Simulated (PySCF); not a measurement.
**C₄H₇Ga: NMR shifts at several levels of theory**

How much do the NMR shifts of C₄H₇Ga (`CC#C[CH2][GaH2]`) depend on the level of theory, and what does each level cost?

Programs: PySCF 2.14.0, with density-fitted response routines of our own. Each step states its level of theory. These are calculated values for one molecule in the gas phase, unless marked as measured. Atoms count from 0, in the outputs and in this text.

### 1 Starting geometry

12 atoms, charge 0, multiplicity 1; geometry from: GFN2-xTB. The atoms were then displaced at random by about 0.01 Å, so the start is not that level's minimum.

Bonds of the start (Å): C0–C1 1.43, C1–C2 1.19, C2–C3 1.50, C3–Ga4 2.03, C0–H5 1.11, C0–H6 1.07, C0–H7 1.10, C3–H8 1.07, C3–H9 1.10, Ga4–H10 1.59, Ga4–H11 1.58.

### 2 Optimising the geometry at PBE0-D3(BJ)/def2-SVP

Job settings and geometry (Å):

```
{"job": {"xc": "PBE0", "basis": "def2-SVP", "d3": "d3bj", "grid": 1, "shake": 0.01, "kind": "geom"}, "charge": 0, "multiplicity": 1}
C     -2.513470    -0.556350     0.341610
C     -1.211440     0.000710     0.117580
C     -0.148710     0.496730    -0.091360
C      1.223700     1.054980    -0.310750
Ga     2.521290    -0.364630     0.342020
H     -3.150980    -0.382420    -0.554690
H     -2.467360    -1.598440     0.557650
H     -2.992370    -0.017260     1.172060
H      1.336000     1.274210    -1.354410
H      1.304490     1.993390     0.253270
H      4.101210    -0.216230     0.279920
H      2.037340    -1.712950     1.002800
```

On the command line:

```sh
> OMP_NUM_THREADS=1 python probes_run.py task.json out
```

This one command runs all jobs of the session in turn.

Standard output:

```text
step   0  E = -2080.60042661  max force = 0.067311
step   1  E = -2080.60746481  max force = 0.012356
step   2  E = -2080.60819033  max force = 0.005664
step   3  E = -2080.60834805  max force = 0.000923
step   4  E = -2080.60836520  max force = 0.000635
step   5  E = -2080.60837142  max force = 0.000348
optimisation converged
```

Wall time 35 s (1 thread of Arm Neoverse V2, shared host); peak memory 0.52 GiB.

Step by step:

```csv
step,energy from step 0 (eV),largest force component (eV/Å)
0,0.0000,3.4613
1,-0.1915,0.6354
2,-0.2113,0.2913
3,-0.2156,0.0475
4,-0.2160,0.0327
5,-0.2162,0.0179
```

Distances of close pairs at the start and the end, largest changes first:

```csv
bond,before (Å),after (Å),change (Å)
C2–C3,1.498,1.447,-0.051
C3–Ga4,2.031,1.990,-0.041
C0–H6,1.065,1.102,+0.037
C3–H8,1.072,1.105,+0.033
C1–C2,1.191,1.214,+0.023
C0–C1,1.434,1.455,+0.021
Ga4–H10,1.588,1.576,-0.012
C0–H5,1.114,1.102,-0.012
```

The final coordinates are the input of the step that follows.

```csv
at the end point,value
point group (found at 0.08 Å tolerance),C1
"rotational constants (GHz, main isotopes)","11.997, 1.071, 0.996"
dipole moment (D),0.23
```

### 3 Nuclear shieldings: HF/pcSseg-1

Job settings and geometry (Å):

```
{"job": {"kind": "nmr", "xc": "HF", "basis": "pcSseg-1", "pop": false}, "charge": 0, "multiplicity": 1}
C     -2.602437    -0.506750     0.325953
C     -1.257500     0.007260     0.118699
C     -0.141314     0.451127    -0.060057
C      1.211053     0.929371    -0.250410
Ga     2.613243    -0.350140     0.345857
H     -3.229562    -0.361228    -0.568172
H     -2.594244    -1.584627     0.555074
H     -3.098993     0.006243     1.164991
H      1.415268     1.161886    -1.311530
H      1.388005     1.874463     0.295383
H      4.119948     0.061194     0.133794
H      2.216440    -1.717130     1.006229
```

Level: GIAO HF/pcSseg-1 NMR shielding, non-relativistic, gas phase.

Standard output:

```text
final grid: 95728 points
cycle   1  E = -2078.3891381256  dE =  1.101e-01  |g| = 5.593e-01  |ddm| = 3.578e+00
cycle   2  E = -2078.4492245013  dE = -6.009e-02  |g| = 3.121e-01  |ddm| = 7.799e-01
cycle   3  E = -2078.4592840220  dE = -1.006e-02  |g| = 6.968e-02  |ddm| = 2.076e-01
cycle   4  E = -2078.4605659955  dE = -1.282e-03  |g| = 1.199e-02  |ddm| = 1.164e-01
cycle   5  E = -2078.4606140795  dE = -4.808e-05  |g| = 3.499e-03  |ddm| = 1.582e-02
cycle   6  E = -2078.4606189535  dE = -4.874e-06  |g| = 7.074e-04  |ddm| = 6.518e-03
cycle   7  E = -2078.4606193206  dE = -3.671e-07  |g| = 2.787e-04  |ddm| = 2.396e-03
cycle   8  E = -2078.4606193628  dE = -4.225e-08  |g| = 1.375e-04  |ddm| = 5.025e-04
cycle   9  E = -2078.4606193783  dE = -1.551e-08  |g| = 6.661e-05  |ddm| = 2.613e-04
cycle  10  E = -2078.4606193841  dE = -5.791e-09  |g| = 3.135e-05  |ddm| = 1.646e-04
cycle  11  E = -2078.4606193860  dE = -1.850e-09  |g| = 7.544e-06  |ddm| = 1.336e-04
cycle  12  E = -2078.4606193861  dE = -7.367e-11  |g| = 1.683e-06  |ddm| = 3.191e-05
converged SCF energy = -2078.4606193861

GIAO shielding tensors (ppm)
atom      isotropic    diamagn.    paramagn.     s11        s22        s33       span
  0 C      187.310     246.745     -59.435    181.947    182.252    197.731     15.784
  1 C      112.498     269.010    -156.512     22.997     39.912    274.585    251.588
  2 C      106.385     261.148    -154.763     10.550     28.880    279.725    269.175
  3 C      190.065     253.131     -63.066    173.776    197.381    199.038     25.262
  4 Ga    1369.557    2635.654   -1266.097   1229.158   1354.723   1524.789    295.631
  5 H       29.851      27.994       1.857     24.474     27.829     37.250     12.776
  6 H       29.814      29.126       0.687     24.330     28.184     36.927     12.597
  7 H       29.854      27.951       1.903     24.585     27.848     37.129     12.544
  8 H       30.432      30.167       0.266     24.502     29.235     37.561     13.059
  9 H       30.491      29.821       0.670     24.578     29.267     37.628     13.049
 10 H       26.368      27.548      -1.179     21.066     21.912     36.126     15.060
 11 H       26.262      28.068      -1.806     21.858     22.027     34.901     13.044
```

It took 6.7 s on 1 thread of Arm Neoverse V2, shared host; peak memory 0.89 GiB.

Shifts follow as δ = σ(reference) − σ, with reference shieldings (ppm) from runs at the same level and on the same kind of geometry: 1H TMS 31.69, 13C TMS 190.8, 71Ga GaH4- 1839. The references are single molecules in the gas phase. Shifts against hydride references such as AlH4− lie on their own scale. Atoms listed in one row are averaged.

```csv
atoms,environment,σ (ppm),δ (ppm)
C2,alkyne carbon,106.4,84.5
C1,alkyne carbon,112.5,78.4
C0,propargylic methyl carbon,187.3,3.5
C3,propargylic sp3 CH2 bonded to Ga,190.1,0.8
"H10, H11",hydrogen on a Ga bonded to C,26.32,5.37
"H5, H6, H7",hydrogen on a propargylic methyl carbon,29.84,1.85
"H8, H9",hydrogen on a propargylic sp3 CH2 bonded to Ga,30.46,1.22
Ga4,"Ga bonded to C, 2 H",1370,470
```

### 4 NMR shieldings: LDA/pcSseg-1

Settings changed since step 3:

```diff
@@ -1,2 +1,2 @@
-{"job": {"kind": "nmr", "xc": "HF", "basis": "pcSseg-1", "pop": false}, "charge": 0, "multiplicity": 1}
+{"job": {"kind": "nmr", "xc": "LDA", "basis": "pcSseg-1", "pop": false}, "charge": 0, "multiplicity": 1}
 C     -2.602437    -0.506750     0.325953
```

Method: GIAO LDA/pcSseg-1 NMR shielding, non-relativistic, gas phase.

Standard output:

```text
coarse grid: 45440 points
cycle   1  E = -2076.5011220765  dE = -1.729e-01  |g| = 1.470e+00  |ddm| = 3.823e+00
cycle   2  E = -2074.8865116707  dE =  1.615e+00  |g| = 2.553e+00  |ddm| = 2.836e+00
cycle   3  E = -2076.4566871822  dE = -1.570e+00  |g| = 8.576e-01  |ddm| = 3.095e+00
cycle   4  E = -2076.6916493807  dE = -2.350e-01  |g| = 2.657e-01  |ddm| = 1.119e+00
cycle   5  E = -2076.6815445936  dE =  1.010e-02  |g| = 3.652e-01  |ddm| = 5.304e-01
cycle   6  E = -2076.7142303559  dE = -3.269e-02  |g| = 9.596e-02  |ddm| = 3.423e-01
cycle   7  E = -2076.7164931130  dE = -2.263e-03  |g| = 2.290e-02  |ddm| = 9.419e-02
cycle   8  E = -2076.7166056518  dE = -1.125e-04  |g| = 8.691e-03  |ddm| = 2.805e-02
cycle   9  E = -2076.7166226366  dE = -1.698e-05  |g| = 1.346e-03  |ddm| = 1.162e-02
cycle  10  E = -2076.7166230488  dE = -4.122e-07  |g| = 3.205e-04  |ddm| = 1.502e-03
final grid: 95728 points
cycle  11  E = -2076.7166483371  dE =  9.138e-08  |g| = 7.090e-04  |ddm| = 2.504e-03
cycle  12  E = -2076.7166472634  dE =  1.074e-06  |g| = 2.163e-03  |ddm| = 2.526e-03
cycle  13  E = -2076.7166484575  dE = -1.194e-06  |g| = 2.577e-04  |ddm| = 1.753e-03
cycle  14  E = -2076.7166484764  dE = -1.895e-08  |g| = 3.564e-05  |ddm| = 3.558e-04
cycle  15  E = -2076.7166484767  dE = -2.519e-10  |g| = 5.466e-06  |ddm| = 3.209e-05
converged SCF energy = -2076.7166484767

GIAO shielding tensors (ppm)
atom      isotropic    diamagn.    paramagn.     s11        s22        s33       span
  0 C      177.465     253.857     -76.392    168.043    168.707    195.643     27.600
  1 C       99.281     267.399    -168.117     10.990     25.859    260.995    250.004
  2 C       95.212     261.212    -166.000     -2.286     15.242    272.681    274.967
  3 C      162.397     258.537     -96.140    138.384    171.699    177.109     38.724
  4 Ga     861.572    2636.566   -1774.994    543.328    742.519   1298.869    755.541
  5 H       28.974      27.579       1.395     23.894     27.170     35.858     11.964
  6 H       28.915      29.083      -0.168     23.701     27.460     35.583     11.882
  7 H       28.975      27.456       1.519     24.016     27.174     35.734     11.718
  8 H       28.709      29.012      -0.303     23.248     28.392     34.488     11.240
  9 H       28.795      28.442       0.353     23.331     28.431     34.623     11.292
 10 H       23.570      26.450      -2.881     18.250     20.235     32.224     13.973
 11 H       23.614      26.963      -3.348     18.965     20.625     31.253     12.288
```

Run time: 14 s. Hardware: 1 thread of Arm Neoverse V2, shared host; peak memory 0.89 GiB.

In short: δ C2 85.5, C1 81.4, C3 18.3, C0 3.3, H10 7.24, H8 2.08 ppm (means over like atoms).

### 5 Shielding tensors: PBE/pcSseg-1

Settings changed since step 4:

```diff
@@ -1,2 +1,2 @@
-{"job": {"kind": "nmr", "xc": "LDA", "basis": "pcSseg-1", "pop": false}, "charge": 0, "multiplicity": 1}
+{"job": {"kind": "nmr", "xc": "PBE", "basis": "pcSseg-1", "pop": false}, "charge": 0, "multiplicity": 1}
 C     -2.602437    -0.506750     0.325953
```

Method: GIAO PBE/pcSseg-1 NMR shielding, non-relativistic, gas phase.

Standard output:

```text
coarse grid: 45440 points
cycle   1  E = -2080.4896566018  dE = -1.690e-01  |g| = 1.387e+00  |ddm| = 3.758e+00
cycle   2  E = -2078.9312680967  dE =  1.558e+00  |g| = 2.444e+00  |ddm| = 2.815e+00
cycle   3  E = -2080.4576841428  dE = -1.526e+00  |g| = 8.121e-01  |ddm| = 3.067e+00
cycle   4  E = -2080.6672897877  dE = -2.096e-01  |g| = 2.526e-01  |ddm| = 1.088e+00
cycle   5  E = -2080.6579478825  dE =  9.342e-03  |g| = 3.486e-01  |ddm| = 5.076e-01
cycle   6  E = -2080.6881847442  dE = -3.024e-02  |g| = 8.615e-02  |ddm| = 3.267e-01
cycle   7  E = -2080.6900049347  dE = -1.820e-03  |g| = 2.129e-02  |ddm| = 8.701e-02
cycle   8  E = -2080.6901066663  dE = -1.017e-04  |g| = 7.774e-03  |ddm| = 2.636e-02
cycle   9  E = -2080.6901198842  dE = -1.322e-05  |g| = 1.198e-03  |ddm| = 1.039e-02
cycle  10  E = -2080.6901202184  dE = -3.342e-07  |g| = 2.968e-04  |ddm| = 1.358e-03
final grid: 95728 points
cycle  11  E = -2080.6901372331  dE =  6.886e-08  |g| = 6.430e-04  |ddm| = 2.995e-03
cycle  12  E = -2080.6901364030  dE =  8.300e-07  |g| = 1.906e-03  |ddm| = 2.300e-03
cycle  13  E = -2080.6901373312  dE = -9.282e-07  |g| = 2.409e-04  |ddm| = 1.576e-03
cycle  14  E = -2080.6901373478  dE = -1.660e-08  |g| = 3.161e-05  |ddm| = 3.387e-04
cycle  15  E = -2080.6901373480  dE = -1.955e-10  |g| = 4.483e-06  |ddm| = 2.874e-05
converged SCF energy = -2080.6901373480

GIAO shielding tensors (ppm)
atom      isotropic    diamagn.    paramagn.     s11        s22        s33       span
  0 C      174.606     253.659     -79.053    165.472    166.190    192.156     26.684
  1 C      103.401     265.397    -161.996     16.591     31.195    262.417    245.826
  2 C       99.094     258.834    -159.740      4.179     20.932    272.171    267.992
  3 C      164.278     258.004     -93.726    143.848    170.722    178.264     34.415
  4 Ga     982.091    2636.835   -1654.744    711.538    906.183   1328.553    617.015
  5 H       29.311      28.197       1.115     24.398     27.577     35.958     11.560
  6 H       29.258      29.740      -0.482     24.207     27.870     35.696     11.489
  7 H       29.315      28.076       1.239     24.523     27.582     35.839     11.316
  8 H       29.211      29.673      -0.462     23.852     28.860     34.921     11.069
  9 H       29.287      29.131       0.156     23.929     28.896     35.036     11.108
 10 H       24.456      27.139      -2.683     19.071     20.957     33.341     14.271
 11 H       24.493      27.639      -3.147     19.818     21.306     32.354     12.536
```

Wall time 17 s (1 thread of Arm Neoverse V2, shared host); peak memory 0.89 GiB.

This run: δ C2 80.9, C1 76.6, C3 15.8, C0 5.4, H10 6.72, H8 1.95 ppm (means over like atoms).

### 6 Shielding tensors: BLYP/pcSseg-1

Settings changed since step 5:

```diff
@@ -1,2 +1,2 @@
-{"job": {"kind": "nmr", "xc": "PBE", "basis": "pcSseg-1", "pop": false}, "charge": 0, "multiplicity": 1}
+{"job": {"kind": "nmr", "xc": "BLYP", "basis": "pcSseg-1", "pop": false}, "charge": 0, "multiplicity": 1}
 C     -2.602437    -0.506750     0.325953
```

Level: GIAO BLYP/pcSseg-1 NMR shielding, non-relativistic, gas phase.

Standard output:

```text
coarse grid: 45440 points
cycle   1  E = -2080.9815826759  dE = -1.523e-01  |g| = 1.426e+00  |ddm| = 3.828e+00
cycle   2  E = -2079.3680297523  dE =  1.614e+00  |g| = 2.515e+00  |ddm| = 2.895e+00
cycle   3  E = -2080.9596129163  dE = -1.592e+00  |g| = 8.182e-01  |ddm| = 3.156e+00
cycle   4  E = -2081.1738306000  dE = -2.142e-01  |g| = 2.528e-01  |ddm| = 1.120e+00
cycle   5  E = -2081.1635537347  dE =  1.028e-02  |g| = 3.550e-01  |ddm| = 5.223e-01
cycle   6  E = -2081.1947436580  dE = -3.119e-02  |g| = 8.733e-02  |ddm| = 3.301e-01
cycle   7  E = -2081.1966091079  dE = -1.865e-03  |g| = 2.170e-02  |ddm| = 8.759e-02
cycle   8  E = -2081.1967134574  dE = -1.043e-04  |g| = 8.064e-03  |ddm| = 2.767e-02
cycle   9  E = -2081.1967278619  dE = -1.440e-05  |g| = 1.160e-03  |ddm| = 1.073e-02
cycle  10  E = -2081.1967281819  dE = -3.200e-07  |g| = 2.965e-04  |ddm| = 1.333e-03
final grid: 95728 points
cycle  11  E = -2081.1967292661  dE =  6.511e-08  |g| = 6.278e-04  |ddm| = 2.361e-03
cycle  12  E = -2081.1967284768  dE =  7.892e-07  |g| = 1.863e-03  |ddm| = 2.271e-03
cycle  13  E = -2081.1967293578  dE = -8.810e-07  |g| = 2.448e-04  |ddm| = 1.540e-03
cycle  14  E = -2081.1967293746  dE = -1.683e-08  |g| = 2.992e-05  |ddm| = 3.386e-04
cycle  15  E = -2081.1967293748  dE = -1.910e-10  |g| = 4.984e-06  |ddm| = 2.931e-05
converged SCF energy = -2081.1967293748

GIAO shielding tensors (ppm)
atom      isotropic    diamagn.    paramagn.     s11        s22        s33       span
  0 C      169.940     253.045     -83.105    160.937    161.722    187.160     26.223
  1 C      100.078     265.904    -165.826     12.078     26.775    261.379    249.301
  2 C       95.384     259.827    -164.443     -1.349     16.114    271.386    272.735
  3 C      158.434     257.414     -98.980    136.879    165.180    173.242     36.363
  4 Ga     960.687    2636.801   -1676.115    671.918    887.050   1323.093    651.175
  5 H       29.453      28.161       1.292     24.650     27.831     35.877     11.227
  6 H       29.395      29.910      -0.515     24.452     28.112     35.621     11.169
  7 H       29.456      28.023       1.433     24.780     27.830     35.759     10.979
  8 H       29.384      29.664      -0.281     24.146     29.198     34.806     10.661
  9 H       29.460      29.048       0.412     24.220     29.239     34.922     10.702
 10 H       24.596      27.454      -2.858     19.227     21.156     33.404     14.177
 11 H       24.634      28.065      -3.431     19.940     21.541     32.421     12.481
```

Run time: 17 s. Hardware: 1 thread of Arm Neoverse V2, shared host; peak memory 0.89 GiB.

In short: δ C2 79.9, C1 75.2, C3 16.9, C0 5.4, H10 6.75, H8 1.94 ppm (means over like atoms).

### 7 NMR shieldings: BP86/pcSseg-1

Settings changed since step 6:

```diff
@@ -1,2 +1,2 @@
-{"job": {"kind": "nmr", "xc": "BLYP", "basis": "pcSseg-1", "pop": false}, "charge": 0, "multiplicity": 1}
+{"job": {"kind": "nmr", "xc": "BP86", "basis": "pcSseg-1", "pop": false}, "charge": 0, "multiplicity": 1}
 C     -2.602437    -0.506750     0.325953
```

Method: GIAO BP86/pcSseg-1 NMR shielding, non-relativistic, gas phase.

Standard output:

```text
coarse grid: 45440 points
cycle   1  E = -2081.2660549678  dE = -1.660e-01  |g| = 1.383e+00  |ddm| = 3.772e+00
cycle   2  E = -2079.7133464452  dE =  1.553e+00  |g| = 2.448e+00  |ddm| = 2.798e+00
cycle   3  E = -2081.2363889514  dE = -1.523e+00  |g| = 8.014e-01  |ddm| = 3.057e+00
cycle   4  E = -2081.4420302166  dE = -2.056e-01  |g| = 2.491e-01  |ddm| = 1.098e+00
cycle   5  E = -2081.4327532442  dE =  9.277e-03  |g| = 3.441e-01  |ddm| = 5.059e-01
cycle   6  E = -2081.4623082070  dE = -2.955e-02  |g| = 8.492e-02  |ddm| = 3.248e-01
cycle   7  E = -2081.4640879529  dE = -1.780e-03  |g| = 2.095e-02  |ddm| = 8.709e-02
cycle   8  E = -2081.4641867025  dE = -9.875e-05  |g| = 7.665e-03  |ddm| = 2.580e-02
cycle   9  E = -2081.4641994391  dE = -1.274e-05  |g| = 1.189e-03  |ddm| = 1.007e-02
cycle  10  E = -2081.4641997708  dE = -3.317e-07  |g| = 2.937e-04  |ddm| = 1.342e-03
final grid: 95728 points
cycle  11  E = -2081.4641996816  dE =  6.146e-08  |g| = 6.166e-04  |ddm| = 2.296e-03
cycle  12  E = -2081.4641989458  dE =  7.358e-07  |g| = 1.824e-03  |ddm| = 2.209e-03
cycle  13  E = -2081.4641997728  dE = -8.270e-07  |g| = 2.258e-04  |ddm| = 1.512e-03
cycle  14  E = -2081.4641997874  dE = -1.453e-08  |g| = 3.093e-05  |ddm| = 3.195e-04
cycle  15  E = -2081.4641997875  dE = -1.874e-10  |g| = 4.424e-06  |ddm| = 2.962e-05
converged SCF energy = -2081.4641997875

GIAO shielding tensors (ppm)
atom      isotropic    diamagn.    paramagn.     s11        s22        s33       span
  0 C      174.029     253.902     -79.873    165.069    165.783    191.234     26.164
  1 C      103.154     265.950    -162.797     16.267     30.865    262.329    246.062
  2 C       98.867     259.040    -160.172      3.799     20.704    272.099    268.300
  3 C      163.722     258.959     -95.237    143.529    169.918    177.721     34.192
  4 Ga     968.789    2636.817   -1668.029    691.062    892.652   1322.653    631.592
  5 H       29.368      28.206       1.162     24.461     27.637     36.006     11.545
  6 H       29.314      29.797      -0.482     24.272     27.930     35.741     11.468
  7 H       29.371      28.089       1.283     24.586     27.640     35.887     11.301
  8 H       29.254      29.748      -0.495     23.910     28.911     34.940     11.029
  9 H       29.328      29.174       0.154     23.987     28.946     35.052     11.065
 10 H       24.465      27.143      -2.678     19.077     20.976     33.343     14.265
 11 H       24.508      27.678      -3.170     19.838     21.335     32.352     12.514
```

Wall time 17 s (1 thread of Arm Neoverse V2, shared host); peak memory 0.89 GiB.

Key values: δ C2 80.9, C1 76.6, C3 16.0, C0 5.7, H10 6.78, H8 1.97 ppm (means over like atoms).

### 8 NMR shieldings: OPBE/pcSseg-1

Settings changed since step 7:

```diff
@@ -1,2 +1,2 @@
-{"job": {"kind": "nmr", "xc": "BP86", "basis": "pcSseg-1", "pop": false}, "charge": 0, "multiplicity": 1}
+{"job": {"kind": "nmr", "xc": "OPBE", "basis": "pcSseg-1", "pop": false}, "charge": 0, "multiplicity": 1}
 C     -2.602437    -0.506750     0.325953
```

Method: GIAO OPBE/pcSseg-1 NMR shielding, non-relativistic, gas phase.

Standard output:

```text
coarse grid: 45440 points
cycle   1  E = -2081.5305212872  dE = -2.348e-01  |g| = 1.061e+00  |ddm| = 3.638e+00
cycle   2  E = -2081.3662819750  dE =  1.642e-01  |g| = 1.445e+00  |ddm| = 2.008e+00
cycle   3  E = -2081.6625540205  dE = -2.963e-01  |g| = 1.302e-01  |ddm| = 1.405e+00
cycle   4  E = -2081.6654682974  dE = -2.914e-03  |g| = 5.049e-02  |ddm| = 1.746e-01
cycle   5  E = -2081.6657593242  dE = -2.910e-04  |g| = 4.000e-02  |ddm| = 6.863e-02
cycle   6  E = -2081.6661541361  dE = -3.948e-04  |g| = 1.046e-02  |ddm| = 3.560e-02
cycle   7  E = -2081.6661803403  dE = -2.620e-05  |g| = 1.205e-03  |ddm| = 8.882e-03
cycle   8  E = -2081.6661806604  dE = -3.200e-07  |g| = 4.909e-04  |ddm| = 1.589e-03
final grid: 95728 points
cycle   9  E = -2081.6661975613  dE =  7.041e-08  |g| = 8.579e-04  |ddm| = 3.892e-03
cycle  10  E = -2081.6661973317  dE =  2.296e-07  |g| = 1.281e-03  |ddm| = 1.816e-03
cycle  11  E = -2081.6661977475  dE = -4.158e-07  |g| = 7.857e-05  |ddm| = 1.093e-03
cycle  12  E = -2081.6661977489  dE = -1.358e-09  |g| = 3.230e-05  |ddm| = 8.395e-05
cycle  13  E = -2081.6661977491  dE = -2.492e-10  |g| = 6.923e-06  |ddm| = 2.978e-05
converged SCF energy = -2081.6661977491

GIAO shielding tensors (ppm)
atom      isotropic    diamagn.    paramagn.     s11        s22        s33       span
  0 C      178.132     253.707     -75.575    169.002    169.707    195.687     26.685
  1 C      110.847     263.808    -152.962     27.116     40.867    264.558    237.442
  2 C      106.944     256.568    -149.624     16.807     31.601    272.424    255.618
  3 C      172.772     257.321     -84.550    156.432    175.766    186.117     29.685
  4 Ga    1091.543    2638.056   -1546.513    887.339   1042.563   1344.728    457.389
  5 H       29.326      28.640       0.686     24.413     27.494     36.071     11.659
  6 H       29.288      29.924      -0.637     24.235     27.806     35.821     11.586
  7 H       29.333      28.555       0.778     24.536     27.506     35.957     11.421
  8 H       29.356      30.041      -0.685     23.940     28.718     35.409     11.469
  9 H       29.422      29.638      -0.217     24.013     28.748     35.504     11.491
 10 H       25.001      27.154      -2.153     19.574     21.228     34.202     14.627
 11 H       25.023      27.539      -2.516     20.424     21.448     33.198     12.774
```

It took 16 s on 1 thread of Arm Neoverse V2, shared host; peak memory 0.74 GiB.

This run: δ C2 78.2, C1 74.3, C3 12.4, C0 7.0, H10 6.22, H5 1.91 ppm (means over like atoms).

(Continued in part 2 of 2.)
